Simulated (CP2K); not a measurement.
**CSe (SMILES [C][Se]) at PBE0/TZV2P-MOLOPT-PBE0-GTH (core potential)**

Aim: the vertical singlet–triplet gap of CSe at PBE0/TZV2P-MOLOPT-PBE0-GTH (core potential), from 2 runs. 

Program for the calculation: CP2K 2026.2.

6 further runs of the same task are left out: 3 that didn't finish, 3 set aside as unsound or not needed.

### Step 1. The system as given

CSe: 2 atoms, total charge 0, spin state singlet. SMILES: `[C][Se]`. The shape is that of a PBE0-D4/def2-TZVP optimisation.

Bond lengths: C1–Se2 1.671 Å.

### Step 2. The energy at PBE0/TZV2P-MOLOPT-PBE0-GTH (core potential)

Contents of run.inp:

```
&GLOBAL
 PROJECT_NAME run
 RUN_TYPE ENERGY
 PRINT_LEVEL MEDIUM
&END GLOBAL
&FORCE_EVAL
 METHOD QS
 &DFT
  BASIS_SET_FILE_NAME BASIS_MOLOPT_UZH
  BASIS_SET_FILE_NAME BASIS_ADMM_UZH
  POTENTIAL_FILE_NAME POTENTIAL_UZH
  CHARGE 0
  MULTIPLICITY 1
  &QS
   METHOD GPW
   EPS_DEFAULT 1.0E-10
  &END QS
  &MGRID
   CUTOFF 400
   REL_CUTOFF 50
   NGRIDS 4
  &END MGRID
  &POISSON
   PERIODIC NONE
   POISSON_SOLVER MULTIPOLE
  &END POISSON
  &SCF
   SCF_GUESS ATOMIC
   EPS_SCF 1.0E-06
   MAX_SCF 50
   &OT ON
    MINIMIZER DIIS
    PRECONDITIONER FULL_SINGLE_INVERSE
   &END OT
   &OUTER_SCF
    EPS_SCF 1.0E-06
    MAX_SCF 5
   &END OUTER_SCF
  &END SCF
  &XC
   &XC_FUNCTIONAL
    &PBE
     SCALE_X 0.75
     SCALE_C 1.0
    &END PBE
   &END XC_FUNCTIONAL
   &HF
    FRACTION 0.25
    &SCREENING
     EPS_SCHWARZ 1.0E-09
     SCREEN_ON_INITIAL_P F
    &END SCREENING
    &INTERACTION_POTENTIAL
     POTENTIAL_TYPE COULOMB
    &END INTERACTION_POTENTIAL
    &MEMORY
     MAX_MEMORY 1050
    &END MEMORY
   &END HF
  &END XC
  &AUXILIARY_DENSITY_MATRIX_METHOD
   ADMM_TYPE ADMMS
   EXCH_CORRECTION_FUNC PBEX
  &END AUXILIARY_DENSITY_MATRIX_METHOD
  &PRINT
   &MOMENTS
    PERIODIC F
    REFERENCE COM
    MAX_MOMENT 1
   &END MOMENTS
   &MO_CUBES
    NLUMO 3
    NHOMO -1
    WRITE_CUBE F
   &END MO_CUBES
   &HIRSHFELD OFF
   &END HIRSHFELD
  &END PRINT
 &END DFT
 &SUBSYS
  &CELL
   ABC [angstrom] 7 7 8.7
   PERIODIC NONE
  &END CELL
  &COORD
   C      0.000000     0.000000    -0.008520
   Se     0.000000     0.000000     1.662780
  &END COORD
  &TOPOLOGY
   &CENTER_COORDINATES
   &END CENTER_COORDINATES
  &END TOPOLOGY
  &KIND C
   BASIS_SET ORB TZV2P-MOLOPT-PBE0-GTH-q4
   BASIS_SET AUX_FIT admm-tzp-q4
   POTENTIAL GTH-PBE0-q4
  &END KIND
  &KIND Se
   BASIS_SET ORB TZV2P-MOLOPT-PBE0-GTH-q6
   BASIS_SET AUX_FIT admm-tzp-q6
   POTENTIAL GTH-PBE0-q6
  &END KIND
 &END SUBSYS
&END FORCE_EVAL
```

Launch:

```sh
$ OMP_NUM_THREADS=1 cp2k.psmp -i run.inp > run.out 2>&1
```

The program printed:

```text
CP2K| version string:                                       CP2K version 2026.2
[...]
 GLOBAL| Method name                                                        CP2K
[...]
 GLOBAL| Run type                                                         ENERGY
[...]
 DFT| Spin restricted Kohn-Sham (RKS) calculation                            RKS
 DFT| Multiplicity                                                             1
[...]
 DFT| Charge                                                                   0
[...]
 FUNCTIONAL| PBE:
 QS| Method:                                                                 GPW
[...]
 QS| Density cutoff [a.u.]:                                                200.0
[...]
 QS| Relative density cutoff [a.u.]:                                        25.0
[...]
                             - Atoms:                                          2
[...]
                             - Spherical basis functions:                     58
[...]
 Number of electrons:                                                         10
[...]
     1 OT DIIS     0.80E-01    1.5     0.15578941       -14.2652487428 -1.43E+01
[...]
    35 OT DIIS     0.80E-01    1.1     0.00000093       -15.0059826311 -2.66E-10
  *** SCF run converged in    35 steps ***
[...]
  Overlap energy of the core charge distribution:               0.00000154473723
  Self energy of the core charge distribution:                -33.43077074907776
  Core Hamiltonian energy:                                      8.15162649937395
  Hartree energy:                                              13.84725048138061
  Exchange-correlation energy:                                 -2.77221357564340
  Hartree-Fock Exchange energy:                                -0.80187683182749
  Total energy:                                               -15.00598263105685
[...]
                     Mulliken Population Analysis
 #  Atom  Element  Kind  Atomic population                           Net charge
       1     C        1          4.031812                             -0.031812
       2     Se       2          5.968188                              0.031812
 # Total charge                             10.000000                  0.000000
[...]
  Dipole moment [Debye]
    X=  0.1610099E-05 Y=  0.4583783E-05 Z=  0.2199301E+01  Total=      2.1993006
[...]
 HOMO - LUMO gap [eV] :    6.052661
 ENERGY| Total FORCE_EVAL ( QS ) energy [hartree]            -15.005982631056854
[...]
```

Wall time 40 s (1 thread of Arm Neoverse V1, shared host); peak memory 0.51 GiB.

### Step 3. The triplet at the same level

Contents of molecule.xyz:

```xyz
2

C      0.000000     0.000000    -0.008520
Se     0.000000     0.000000     1.662780
```

Contents of calc.inp:

```
&GLOBAL
  PROJECT_NAME calc
  RUN_TYPE ENERGY
  PRINT_LEVEL MEDIUM
&END GLOBAL
&FORCE_EVAL
  METHOD Quickstep
  &DFT
    BASIS_SET_FILE_NAME BASIS_MOLOPT_UZH
    BASIS_SET_FILE_NAME BASIS_ADMM_UZH
    POTENTIAL_FILE_NAME POTENTIAL_UZH
    CHARGE 0
    MULTIPLICITY 3
    UKS T
    &QS
      METHOD GPW
      EPS_DEFAULT 1.0E-10
    &END QS
    &MGRID
      CUTOFF 400
      REL_CUTOFF 50
      NGRIDS 4
    &END MGRID
    &POISSON
      PERIODIC NONE
      POISSON_SOLVER MULTIPOLE
    &END POISSON
    &SCF
      SCF_GUESS ATOMIC
      EPS_SCF 1.0E-06
      MAX_SCF 40
      &OT ON
        MINIMIZER CG
        PRECONDITIONER FULL_SINGLE_INVERSE
      &END OT
      &OUTER_SCF
        EPS_SCF 1.0E-06
        MAX_SCF 10
      &END OUTER_SCF
    &END SCF
    &XC
      &XC_FUNCTIONAL
        &PBE
          SCALE_X 0.75
          SCALE_C 1.0
        &END PBE
      &END XC_FUNCTIONAL
      &HF
        FRACTION 0.25
        &SCREENING
          EPS_SCHWARZ 1.0E-09
          SCREEN_ON_INITIAL_P F
        &END SCREENING
        &INTERACTION_POTENTIAL
          POTENTIAL_TYPE COULOMB
        &END INTERACTION_POTENTIAL
        &MEMORY
          MAX_MEMORY 1050
        &END MEMORY
      &END HF
    &END XC
    &AUXILIARY_DENSITY_MATRIX_METHOD
      ADMM_TYPE ADMMS
      EXCH_CORRECTION_FUNC PBEX
    &END AUXILIARY_DENSITY_MATRIX_METHOD
    &PRINT
      &MOMENTS
        PERIODIC F
        REFERENCE COM
        MAX_MOMENT 1
      &END MOMENTS
      &MO_CUBES
        NLUMO 3
        NHOMO -1
        WRITE_CUBE F
      &END MO_CUBES
      &HIRSHFELD OFF
      &END HIRSHFELD
    &END PRINT
  &END DFT
  &SUBSYS
    &CELL
      ABC [angstrom] 7 7 8.7
      PERIODIC NONE
    &END CELL
    &TOPOLOGY
      COORD_FILE_NAME molecule.xyz
      COORD_FILE_FORMAT XYZ
      &CENTER_COORDINATES
      &END CENTER_COORDINATES
    &END TOPOLOGY
    &KIND C
      BASIS_SET ORB TZV2P-MOLOPT-PBE0-GTH-q4
      BASIS_SET AUX_FIT admm-tzp-q4
      POTENTIAL GTH-PBE0-q4
    &END KIND
    &KIND Se
      BASIS_SET ORB TZV2P-MOLOPT-PBE0-GTH-q6
      BASIS_SET AUX_FIT admm-tzp-q6
      POTENTIAL GTH-PBE0-q6
    &END KIND
  &END SUBSYS
&END FORCE_EVAL
```

Launch:

```sh
$ OMP_NUM_THREADS=1 cp2k.psmp calc.inp > calc.out
```

The program printed:

```text
CP2K| version string:                                       CP2K version 2026.2
[...]
 GLOBAL| Method name                                                        CP2K
[...]
 GLOBAL| Run type                                                         ENERGY
[...]
 DFT| Spin unrestricted (spin-polarized) Kohn-Sham calculation               UKS
 DFT| Multiplicity                                                             3
[...]
 DFT| Charge                                                                   0
[...]
 FUNCTIONAL| PBE:
 QS| Method:                                                                 GPW
[...]
 QS| Density cutoff [a.u.]:                                                200.0
[...]
 QS| Relative density cutoff [a.u.]:                                        25.0
[...]
                             - Atoms:                                          2
[...]
                             - Spherical basis functions:                     58
[...]
 Number of electrons:                                                          6
[...]
     1 OT CG       0.80E-01    3.2     0.08040965       -14.0742566899 -1.41E+01
[...]
    24 OT CG       0.21E+00    2.8     0.00000088       -14.9086950904 -1.69E-10
  *** SCF run converged in    24 steps ***
[...]
  Overlap energy of the core charge distribution:               0.00000154473723
  Self energy of the core charge distribution:                -33.43077074907776
  Core Hamiltonian energy:                                      8.37435115377580
  Hartree energy:                                              13.78905762503777
  Exchange-correlation energy:                                 -2.81574711245185
  Hartree-Fock Exchange energy:                                -0.82558755243834
  Total energy:                                               -14.90869509041716
[...]
                     Mulliken Population Analysis
 #  Atom  Element  Kind  Atomic population (alpha,beta) Net charge  Spin moment
       1     C        1         2.878200     1.069800     0.052000     1.808400
       2     Se       2         3.121800     2.930200    -0.052000     0.191600
 # Total charge and spin        6.000000     4.000000     0.000000     2.000000
[...]
  Dipole moment [Debye]
    X= -0.1031137E-04 Y= -0.1436945E-04 Z=  0.2925985E+00  Total=      0.2925985
[...]
 HOMO - LUMO gap [eV] :    3.613077
 ENERGY| Total FORCE_EVAL ( QS ) energy [hartree]            -14.908695090417158
[...]
```

Wall time 5.5 min (1 thread of Arm Neoverse V1, shared host); peak memory 0.65 GiB.

### Step 4. Summary of results

Level: PBE0/TZV2P-MOLOPT-PBE0-GTH (core potential).

| quantity | value |
| --- | --- |
| singlet: total energy | -15.00598 Eh |
| singlet: dipole moment | 2.20 D |
| singlet: HOMO energy | -8.46 eV |
| singlet: LUMO energy | -2.41 eV |
| singlet: HOMO–LUMO gap | 6.05 eV |
| triplet: total energy | -14.90870 Eh |
| triplet: dipole moment | 0.29 D |
| triplet: HOMO energy (highest over α and β) | -5.36 eV |
| triplet: LUMO energy (lowest over α and β) | -4.50 eV |
| triplet: ⟨S²⟩ | 2.069 |
| vertical energy of the triplet above the singlet | 2.647 eV |

In words: At this shape the triplet lies 2.65 eV (61 kcal/mol) above the singlet.
